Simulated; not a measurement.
**LaAs: how the settings move a single-point run**

How sensitive is a single-point run of LaAs to its settings? A reference run comes first, then six runs with altered input. The cell is built on a prototype (CsCl type) and needn't be the phase found in nature.

Method: reference: DFT, PBE, plane waves, PAW.

### 1 The starting structure

The structure is cubic, space group Pm-3m (No. 221). The conventional cell has a = 3.744 Å, b = 3.744 Å, c = 3.744 Å, α = 90.00°, β = 90.00°, γ = 90.00°. La (site symmetry m-3m) is surrounded by 8 As at 3.24 Å. As (site symmetry m-3m) is surrounded by 8 La at 3.24 Å.

Coordinates:

```cif
data_structure
_symmetry_space_group_name_H-M 'Pm-3m'
_symmetry_Int_Tables_number 221
_cell_length_a 3.7441
_cell_length_b 3.7441
_cell_length_c 3.7441
_cell_angle_alpha 90.000
_cell_angle_beta 90.000
_cell_angle_gamma 90.000
_cell_volume 52.48
loop_
_atom_site_label
_atom_site_type_symbol
_atom_site_symmetry_multiplicity
_atom_site_Wyckoff_symbol
_atom_site_fract_x
_atom_site_fract_y
_atom_site_fract_z
_atom_site_occupancy
La1 La 1 a 0.00000 0.00000 0.00000 1
As1 As 1 b 0.50000 0.50000 0.50000 1
```

### 2 The reference run

input.yaml reads:

```yaml
crystal:
  lattice:
    - [3.7440549192, 0.0, 0.0]
    - [0.0, 3.7440549192, 0.0]
    - [0.0, 0.0, 3.7440549192]
  atoms:
    - { symbol: La, position: [0.0, 0.0, 0.0] }
    - { symbol: As, position: [0.5, 0.5, 0.5] }
kpoints:
  mp_grid: { grid: [6, 6, 6] }
hamiltonian:
  xc: pbe
scf:
  occupations: { method: fermi_dirac, width: 0.02 }
  n_extra_bands: 4
output:
  forces: true
  stress: true
  eigenvalues: true
```

Run with:

```console
$ dft run input.yaml --threads 4 --pin off --max-ram 3686MiB --backend cpu --events-out ev --progress --plain --runs-dir out
```

Excerpt of the output:

```text
[...]
Basis set: ecut = 420 eV, 1021 PW (Γ), exchange–correlation on 54×54×54 points (8 copies of the dense FFT grid, shifted against one another)
[...]
k-points: 20 of 216
[...]
SCF iter   1: F=—  HF=-11108.649574 eV  |F-HF|=—  |Δ(HF+E_count)|=         —  Δρ=6.91e-3  dr2=4.84e-2  ethr=1.77e-3  ⟨swp⟩=4.5  Hψ=1411  notcnv=0
preconditioner: auto → Resta (q_TF=auto, 2.427 Å⁻¹)  ε∞=4.1  [insulator: Δε(μ)=0.126 eV  Ē_g=10.819 eV  σ=0.020 eV  W_gap=0.51  n_scr=18 (ndim 8)  ℏωp=19.2 eV  f_vac=0.000  D(μ)=2.37/eV (n_scr^D=18)  ε∞_Penn≈4.1]
SCF iter   2: F=—  HF=-11108.641466 eV  |F-HF|=—  |Δ(HF+E_count)|=   8.11e-3  Δρ=3.05e-3  dr2=4.91e-3  ethr=1.86e-4  ⟨swp⟩=2.0  Hψ=628  notcnv=0
[...]
SCF iter   6: F=—  HF=-11108.641400 eV  |F-HF|=—  |Δ(HF+E_count)|=   9.24e-6  Δρ=2.98e-5  dr2=3.41e-7  ethr=3.40e-8  ⟨swp⟩=2.0  Hψ=586  notcnv=0
SCF iter   7: F=-11108.641400 eV  HF=-11108.641400 eV  |F-HF|=4.61e-9  |Δ(HF+E_count)|=   3.80e-7  Δρ=3.59e-6  dr2=3.81e-9  ethr=3.85e-10  ⟨swp⟩=6.1  Hψ=1650  notcnv=0
[...]
SCF converged after 7 iterations
Free energy (F): -11108.641400 eV
[...]
E sigma→0 (E₀):  -11108.639968 eV
[...]
Fermi energy:    12.010417 eV
[...]
  P = ⅓ Tr σ = -0.0106 GPa (-0.106 kbar)
[...]
```

Wall time 0.99 s (4 threads of Arm Neoverse N1, shared host); peak memory 0.34 GiB.

### 3 The same system, input altered

input.yaml: that of step 2 with these lines changed.

```diff
@@ -13,3 +13,3 @@
 scf:
-  occupations: { method: fermi_dirac, width: 0.02 }
+  occupations: { method: fixed }
   n_extra_bands: 4
```

Run with:

```console
$ dft run input.yaml --threads 4 --pin off --max-ram 3686MiB --backend cpu --events-out ev --progress --plain --runs-dir out
```

What it wrote, cut to the lines that bear on the results:

```text
Warning: RAYON_NUM_THREADS=4 ignored (pool sized by the plan → 4); use --threads N
scf.n_extra_bands = 4 over 13 filled bands (N_el = 26.0): the run solves 17 bands
[...]
Pseudopotentials: kind: paw
Pseudopotential: La, paw, valence charge 11, recommended cutoff 420 eV (normal), La.paw
Pseudopotential: As, paw, valence charge 15, recommended cutoff 420 eV (normal), As.paw
Functional definition: PBE
[...]
Crystal: 2 atoms, lattice volume = 52.484 Å³
Basis set: ecut = 420 eV, 1021 PW (Γ), exchange–correlation on 54×54×54 points (8 copies of the dense FFT grid, shifted against one another)
Bands: 17, of which v1, the nominal top of the filled ones, is band 13 counted from 1 (12 counted from 0)
Symmetry: 48 space group operations
Space group: Pm-3m (ITA 221), of the structure as read, at distance tolerance 3.7e-5 Å
k-points: 20 of 216
[...]
SCF iter   1: F=—  HF=-11108.639801 eV  |F-HF|=—  |Δ(HF+E_count)|=         —  Δρ=7.09e-3  dr2=4.92e-2  ethr=1.77e-3  ⟨swp⟩=3.3  Hψ=1274  notcnv=0  defer=18
[...]
SCF iter   7: F=-11108.629592 eV  HF=-11108.629592 eV  |F-HF|=4.60e-9  |Δ(HF+E_count)|=   3.21e-7  Δρ=3.26e-6  dr2=2.49e-9  ethr=3.85e-10  ⟨swp⟩=6.8  Hψ=1809  notcnv=0
WARN: a fill by count may have filled part of one level: at k-index 0 the highest filled band, 12.253904 eV, and the lowest empty band, 12.253904 eV, stand 1.421e-14 eV apart, within the solve's uncertainty, 3.162e-4 eV. If they are one level, whatever splits it, however little, can move [...]
SCF converged after 7 iterations
Free energy (F): -11108.629592 eV
[...]
E sigma→0 (E₀):  -11108.629592 eV
Fermi energy:    12.253904 eV
[...]
--- Forces (eV/Å), atoms counted from 1 ---
  atom   1  La    -0.00000000     0.00000000     0.00000000
  atom   2  As     0.00000000    -0.00000000     0.00000000
[...]
--- Stress (GPa, compression-positive) ---
        0.154868       0.000000       0.000000
        0.000000       0.154868       0.000000
        0.000000       0.000000       0.154868
  P = ⅓ Tr σ = 0.1549 GPa (1.549 kbar)
--- Band table (eV; the first three rows and the last of 20) ---
  k-point 0: bands = ["-22.3154", "-22.3154", "-22.3154", "-22.3113", "-22.3113", "-20.6886", "-4.0788", "-4.0788", "-4.0788", "1.4164", "11.3374", "11.3374", "12.2539", "12.2539", "12.2539", "14.0838", "14.0838"]
[...]
```

Wall time 1.1 s (4 threads of Arm Neoverse N1, shared host); peak memory 0.34 GiB.

### 4 A look at that input

The run converged and reported no error, with warnings (band overlap at count, metallic iterate, unresolved pair at count). Its log warns: «a fill by count may have filled part of one level: at k-index 0 the highest filled band, 12.253904 eV, and the lowest empty band, 12.253904 eV, stand 1.421e-14 eV apart ...»

The suspect setting: scf.occupations.method is fixed; scf.occupations.width is missing. The risk: fixed occupations where they can't hold. It still converged here, which does not make the setting sound.

The way back: set scf.occupations.method to fermi_dirac and scf.occupations.width to 0.02.

Changing the smearing moves the energy by +5.2 meV/atom (σ→0 values).

### 5 Variant: occupations.method tetrahedron, width left out

input.yaml: that of step 2 with these lines changed.

```diff
@@ -13,3 +13,3 @@
 scf:
-  occupations: { method: fermi_dirac, width: 0.02 }
+  occupations: { method: tetrahedron }
   n_extra_bands: 4
```

Run with:

```console
$ dft run input.yaml --threads 4 --pin off --max-ram 3686MiB --backend cpu --events-out ev --progress --plain --runs-dir out
```

What it wrote, cut to the lines that bear on the results:

```text
Warning: output.forces, output.stress, relax.cell or npt_langevin: where a Kohn–Sham band that disperses or a degenerate level is filled in part under the method tetrahedron, the forces or the stress that this run publishes need not agree with its energy (scf.occupations.method in the [...]
Warning: RAYON_NUM_THREADS=4 ignored (pool sized by the plan → 4); use --threads N
scf.n_extra_bands = 4 over 13 filled bands (N_el = 26.0): the run solves 17 bands
[...]
[... 4 set-up lines as earlier in the session ...]
[...]
Crystal: 2 atoms, lattice volume = 52.484 Å³
Basis set: ecut = 420 eV, 1021 PW (Γ), exchange–correlation on 54×54×54 points (8 copies of the dense FFT grid, shifted against one another)
Bands: 17, of which v1, the nominal top of the filled ones, is band 13 counted from 1 (12 counted from 0)
[... 1 set-up line as earlier in the session ...]
[...]
SCF iter   7: F=-11108.640697 eV  HF=-11108.640697 eV  |F-HF|=5.01e-9  |Δ(HF+E_count)|=   7.70e-7  Δρ=4.56e-6  dr2=7.85e-9  ethr=3.85e-10  ⟨swp⟩=4.3  Hψ=1211  notcnv=0
[...]
SCF converged after 7 iterations
Stability not checked: this state was not tested for a lower state beside it, because cold or Methfessel-Paxton smearing, or corrected tetrahedra, fill the levels in a way that the test cannot read (fill_not_monotonic; see scf.lower_state_search)
Free energy (F): -11108.640697 eV
[...]
E sigma→0 (E₀):  -11108.640697 eV
Entropy (-TS):   -0.001966 eV (-0.983 meV/atom)
Fermi energy:    12.042022 eV
[...]
--- Forces (eV/Å), atoms counted from 1 ---
  atom   1  La    -0.00000000     0.00000000     0.00000000
  atom   2  As     0.00000000    -0.00000000    -0.00000000
[...]
--- Stress (GPa, compression-positive) ---
        0.114604      -0.000000       0.000000
       -0.000000       0.114604       0.000000
        0.000000       0.000000       0.114604
  P = ⅓ Tr σ = 0.1146 GPa (1.146 kbar)
--- Band table (eV; the first three rows and the last of 20) ---
  k-point 0: bands = ["-22.3166", "-22.3166", "-22.3166", "-22.3125", "-22.3125", "-20.6908", "-4.0805", "-4.0805", "-4.0805", "1.4159", "11.3370", "11.3370", "12.2529", "12.2529", "12.2529", "14.0798", "14.0798"]
[...]
```

Wall time 0.98 s (4 threads of Arm Neoverse N1, shared host); peak memory 0.33 GiB.

Changing the smearing hardly moves the energy: -0.4 meV/atom.

### 6 A run with other settings

input.yaml: that of step 2 with these lines changed.

```diff
@@ -15,2 +15,4 @@
   n_extra_bands: 4
+  mixing: { beta: 1.0 }
+  max_iter: 71
 output:
```

Run with:

```console
$ dft run input.yaml --threads 4 --pin off --max-ram 3686MiB --backend cpu --events-out ev --progress --plain --runs-dir out
```

What it wrote, cut to the lines that bear on the results:

```text
Warning: RAYON_NUM_THREADS=4 ignored (pool sized by the plan → 4); use --threads N
scf.n_extra_bands = 4 over 13 filled bands (N_el = 26.0): the run solves 17 bands
[...]
[... 4 set-up lines as earlier in the session ...]
[...]
Crystal: 2 atoms, lattice volume = 52.484 Å³
Basis set: ecut = 420 eV, 1021 PW (Γ), exchange–correlation on 54×54×54 points (8 copies of the dense FFT grid, shifted against one another)
Bands: 17, of which v1, the nominal top of the filled ones, is band 13 counted from 1 (12 counted from 0)
[... 2 set-up lines as earlier in the session ...]
k-points: 20 of 216
[...]
SCF iter   1: F=—  HF=-11108.649574 eV  |F-HF|=—  |Δ(HF+E_count)|=         —  Δρ=6.91e-3  dr2=4.84e-2  ethr=1.77e-3  ⟨swp⟩=4.5  Hψ=1411  notcnv=0
[...]
SCF iter   7: F=-11108.641400 eV  HF=-11108.641400 eV  |F-HF|=6.49e-9  |Δ(HF+E_count)|=   6.07e-7  Δρ=3.89e-6  dr2=3.98e-9  ethr=3.85e-10  ⟨swp⟩=6.0  Hψ=1653  notcnv=0
[...]
SCF converged after 7 iterations
Free energy (F): -11108.641400 eV
[...]
E sigma→0 (E₀):  -11108.639968 eV
Entropy (-TS):   -0.002866 eV (-1.433 meV/atom)
Fermi energy:    12.010420 eV
[...]
--- Forces (eV/Å), atoms counted from 1 ---
  atom   1  La    -0.00000000     0.00000000     0.00000000
  atom   2  As     0.00000000     0.00000000    -0.00000000
[...]
--- Stress (GPa, compression-positive) ---
       -0.010563      -0.000000       0.000000
       -0.000000      -0.010563       0.000000
        0.000000       0.000000      -0.010563
  P = ⅓ Tr σ = -0.0106 GPa (-0.106 kbar)
--- Band table (eV; the first three rows and the last of 20) ---
  k-point 0: bands = ["-22.3470", "-22.3470", "-22.3470", "-22.3427", "-22.3427", "-20.6821", "-4.0710", "-4.0710", "-4.0710", "1.3990", "11.3389", "11.3389", "12.2426", "12.2426", "12.2426", "14.0802", "14.0802"]
[...]
```

Wall time 0.97 s (4 threads of Arm Neoverse N1, shared host); peak memory 0.33 GiB.

### 7 Can this result be trusted?

This run ends as converged. That alone doesn't make the input a sound one.

The suspect setting: scf.mixing.beta is 1.0. The risk: mixing too aggressive. Here it converged all the same; such a setting changes the road, not the converged state.

To undo it: delete scf.mixing.beta (the default then holds).

Energy and cycle count are those of the reference, so the change (mixing) left the result and the number of cycles as they were.

### 8 Variant: ecutrho_ratio 8

input.yaml: that of step 2 with these lines changed.

```diff
@@ -15,2 +15,3 @@
   n_extra_bands: 4
+  max_iter: 92
 output:
@@ -19 +20,3 @@
   eigenvalues: true
+basis:
+  ecutrho_ratio: 8
```

Run with:

```console
$ dft run input.yaml --threads 4 --pin off --max-ram 3686MiB --backend cpu --events-out ev --progress --plain --runs-dir out
```

What it wrote, cut to the lines that bear on the results:

```text
Warning: RAYON_NUM_THREADS=4 ignored (pool sized by the plan → 4); use --threads N
scf.n_extra_bands = 4 over 13 filled bands (N_el = 26.0): the run solves 17 bands
[...]
[... 4 set-up lines as earlier in the session ...]
[...]
Crystal: 2 atoms, lattice volume = 52.484 Å³
Basis set: ecut = 420 eV, 1021 PW (Γ), exchange–correlation on 72×72×72 points (8 copies of the dense FFT grid, shifted against one another)
Bands: 17, of which v1, the nominal top of the filled ones, is band 13 counted from 1 (12 counted from 0)
[... 2 set-up lines as earlier in the session ...]
k-points: 20 of 216
[...]
SCF iter   1: F=—  HF=-11108.649592 eV  |F-HF|=—  |Δ(HF+E_count)|=         —  Δρ=6.91e-3  dr2=4.84e-2  ethr=1.77e-3  ⟨swp⟩=4.4  Hψ=1413  notcnv=0
[...]
SCF iter   7: F=-11108.641402 eV  HF=-11108.641402 eV  |F-HF|=4.55e-9  |Δ(HF+E_count)|=   3.80e-7  Δρ=3.60e-6  dr2=3.80e-9  ethr=3.85e-10  ⟨swp⟩=6.1  Hψ=1633  notcnv=0
[...]
SCF converged after 7 iterations
Free energy (F): -11108.641402 eV
[...]
E sigma→0 (E₀):  -11108.639969 eV
Entropy (-TS):   -0.002866 eV (-1.433 meV/atom)
Fermi energy:    12.010418 eV
[...]
--- Forces (eV/Å), atoms counted from 1 ---
  atom   1  La    -0.00000000     0.00000000     0.00000000
  atom   2  As     0.00000000    -0.00000000     0.00000000
[...]
--- Stress (GPa, compression-positive) ---
       -0.010563       0.000000       0.000000
       -0.000000      -0.010563       0.000000
        0.000000       0.000000      -0.010563
  P = ⅓ Tr σ = -0.0106 GPa (-0.106 kbar)
--- Band table (eV; the first three rows and the last of 20) ---
  k-point 0: bands = ["-22.3470", "-22.3470", "-22.3470", "-22.3428", "-22.3428", "-20.6821", "-4.0710", "-4.0710", "-4.0710", "1.3990", "11.3389", "11.3389", "12.2426", "12.2426", "12.2426", "14.0802", "14.0802"]
[...]
```

Run time: 1.1 s. Hardware: 4 threads of Arm Neoverse N1, shared host; peak memory 0.36 GiB.

Changing the numerical grids leaves the energy as it was (0.0 meV/atom).

### 9 Variant: ecutwfc 350

input.yaml: that of step 2 with these lines changed.

```diff
@@ -19 +19,3 @@
   eigenvalues: true
+basis:
+  ecutwfc: 350
```

Run with:

```console
$ dft run input.yaml --threads 4 --pin off --max-ram 3686MiB --backend cpu --events-out ev --progress --plain --runs-dir out
```

What it wrote, cut to the lines that bear on the results:

```text
Warning: basis.ecutwfc = 350 eV is below the records' recommended 420 eV, and the density's cutoff is lower with it unless basis.ecutrho_ratio is high enough to keep the records' density cutoff: compare with a run at a higher cutoff
Warning: RAYON_NUM_THREADS=4 ignored (pool sized by the plan → 4); use --threads N
scf.n_extra_bands = 4 over 13 filled bands (N_el = 26.0): the run solves 17 bands
[...]
[... 4 set-up lines as earlier in the session ...]
[...]
Crystal: 2 atoms, lattice volume = 52.484 Å³
Basis set: ecut = 350 eV, 751 PW (Γ), exchange–correlation on 48×48×48 points (8 copies of the dense FFT grid, shifted against one another)
Bands: 17, of which v1, the nominal top of the filled ones, is band 13 counted from 1 (12 counted from 0)
[... 2 set-up lines as earlier in the session ...]
k-points: 20 of 216
[...]
SCF iter   1: F=—  HF=-11108.642747 eV  |F-HF|=—  |Δ(HF+E_count)|=         —  Δρ=6.90e-3  dr2=4.82e-2  ethr=1.77e-3  ⟨swp⟩=4.3  Hψ=1381  notcnv=0
[...]
SCF iter   7: F=-11108.634619 eV  HF=-11108.634619 eV  |F-HF|=4.18e-9  |Δ(HF+E_count)|=   3.44e-7  Δρ=3.46e-6  dr2=3.53e-9  ethr=3.85e-10  ⟨swp⟩=5.7  Hψ=1578  notcnv=0
[...]
SCF converged after 7 iterations
Free energy (F): -11108.634619 eV
[...]
E sigma→0 (E₀):  -11108.633186 eV
Entropy (-TS):   -0.002866 eV (-1.433 meV/atom)
Fermi energy:    12.010421 eV
[...]
--- Forces (eV/Å), atoms counted from 1 ---
  atom   1  La    -0.00000000     0.00000000     0.00000000
  atom   2  As     0.00000000     0.00000000    -0.00000000
[...]
--- Stress (GPa, compression-positive) ---
       -0.007942       0.000000       0.000000
        0.000000      -0.007942       0.000000
        0.000000       0.000000      -0.007942
  P = ⅓ Tr σ = -0.0079 GPa (-0.079 kbar)
--- Band table (eV; the first three rows and the last of 20) ---
  k-point 0: bands = ["-22.3535", "-22.3535", "-22.3535", "-22.3493", "-22.3493", "-20.6828", "-4.0712", "-4.0712", "-4.0712", "1.3991", "11.3389", "11.3389", "12.2428", "12.2428", "12.2428", "14.0816", "14.0816"]
[...]
```

Wall time 0.78 s (4 threads of Arm Neoverse N1, shared host); peak memory 0.32 GiB.

Changing the cutoff moves the energy by +3.4 meV/atom. The lower cutoff gives the higher energy: the smaller basis describes the state less well. The log warns that the cutoff is under what these potentials recommend, so the shift is basis error.

### 10 Variant: ecutwfc 900

input.yaml: that of step 2 with these lines changed.

```diff
@@ -19 +19,3 @@
   eigenvalues: true
+basis:
+  ecutwfc: 900
```

Run with:

```console
$ dft run input.yaml --threads 4 --pin off --max-ram 3686MiB --backend cpu --events-out ev --progress --plain --runs-dir out
```

What it wrote, cut to the lines that bear on the results:

```text
Warning: RAYON_NUM_THREADS=4 ignored (pool sized by the plan → 4); use --threads N
scf.n_extra_bands = 4 over 13 filled bands (N_el = 26.0): the run solves 17 bands
[...]
[... 4 set-up lines as earlier in the session ...]
[...]
Crystal: 2 atoms, lattice volume = 52.484 Å³
Basis set: ecut = 900 eV, 3191 PW (Γ), exchange–correlation on 80×80×80 points (8 copies of the dense FFT grid, shifted against one another)
Bands: 17, of which v1, the nominal top of the filled ones, is band 13 counted from 1 (12 counted from 0)
[... 2 set-up lines as earlier in the session ...]
k-points: 20 of 216
[...]
SCF iter   1: F=—  HF=-11108.650505 eV  |F-HF|=—  |Δ(HF+E_count)|=         —  Δρ=6.90e-3  dr2=4.83e-2  ethr=1.77e-3  ⟨swp⟩=4.7  Hψ=1437  notcnv=0
[...]
SCF iter   7: F=-11108.642497 eV  HF=-11108.642497 eV  |F-HF|=4.05e-9  |Δ(HF+E_count)|=   3.86e-7  Δρ=3.60e-6  dr2=3.87e-9  ethr=3.85e-10  ⟨swp⟩=6.3  Hψ=1551  notcnv=0
[...]
SCF converged after 7 iterations
Free energy (F): -11108.642497 eV
[...]
E sigma→0 (E₀):  -11108.641063 eV
Entropy (-TS):   -0.002866 eV (-1.433 meV/atom)
Fermi energy:    12.010283 eV
[...]
--- Forces (eV/Å), atoms counted from 1 ---
  atom   1  La    -0.00000000    -0.00000000    -0.00000000
  atom   2  As     0.00000000    -0.00000000     0.00000000
[...]
--- Stress (GPa, compression-positive) ---
       -0.011473       0.000000       0.000000
        0.000000      -0.011473       0.000000
        0.000000       0.000000      -0.011473
  P = ⅓ Tr σ = -0.0115 GPa (-0.115 kbar)
--- Band table (eV; the first three rows and the last of 20) ---
  k-point 0: bands = ["-22.3504", "-22.3504", "-22.3504", "-22.3462", "-22.3462", "-20.6819", "-4.0710", "-4.0710", "-4.0710", "1.3990", "11.3387", "11.3387", "12.2425", "12.2425", "12.2425", "14.0797", "14.0797"]
[...]
```

Run time: 2 s. Hardware: 4 threads of Arm Neoverse N1, shared host; peak memory 0.47 GiB.

Changing the cutoff moves the energy by -0.5 meV/atom. More plane waves (900 against 420 eV) lower the energy, so the reference carries about that much basis error.

### 11 All runs together

| run | ending | energy change | pressure (GPa) | gap (eV) | force (eV/Å) | cycles | time |
| --- | --- | --- | --- | --- | --- | --- | --- |
| reference | converged | 0 | 0.0 | 0.00 | 0.00 | 7 | 0.99 s |
| 1: occupations.method fixed, width left out | converged | +5.2 meV/atom (σ→0) | 0.2 | 0.00 | 0.00 | 7 | 1.1 s |
| 2: occupations.method tetrahedron, width left out | converged | -0.4 meV/atom (σ→0) | 0.1 | 0.00 | 0.00 | 7 | 0.98 s |
| 3: mixing.beta 1.0 | converged | 0.0 meV/atom | 0.0 | 0.00 | 0.00 | 7 | 0.97 s |
| 4: ecutrho_ratio 8 | converged | 0.0 meV/atom | 0.0 | 0.00 | 0.00 | 7 | 1.1 s |
| 5: ecutwfc 350 | converged | +3.4 meV/atom | 0.0 | 0.00 | 0.00 | 7 | 0.78 s |
| 6: ecutwfc 900 | converged | -0.5 meV/atom | 0.0 | 0.00 | 0.00 | 7 | 2 s |

Residual by cycle in the longest SCF loop of each run; runs are numbered as in the table. The quantity is the density residual dr2, in eV.

```
cycle  reference    run 1    run 2   run 3    run 4    run 5    run 6
    1     0.0484   0.0492   0.0522  0.0484   0.0484   0.0482   0.0483
    2    0.00491  0.00881   0.0164  0.0161  0.00491  0.00493  0.00493
    3    0.00112  0.00122  0.00104  8.4e-4  0.00112  0.00108  0.00107
    4     1.3e-4   9.9e-5   1.3e-4  1.1e-4   1.3e-4   1.2e-4   1.3e-4
    5     8.8e-6   3.7e-6   6.0e-6  1.3e-5   8.8e-6   7.6e-6   8.9e-6
    6     3.4e-7   2.2e-7   4.5e-7  4.0e-7   3.4e-7   3.3e-7   3.2e-7
    7     3.8e-9   2.5e-9   7.9e-9  4.0e-9   3.8e-9   3.5e-9   3.9e-9
```

Run 1 forced a fixed filling on bands that overlap, as the log warns, so it is not on the ground state. Run 5 ran under the cutoff that the potentials recommend, as the log warns, so basis error is mixed into its values. Of the variants the dearest is «ecutwfc 900» (2 s), the cheapest «ecutwfc 350» (0.78 s), on a shared host.
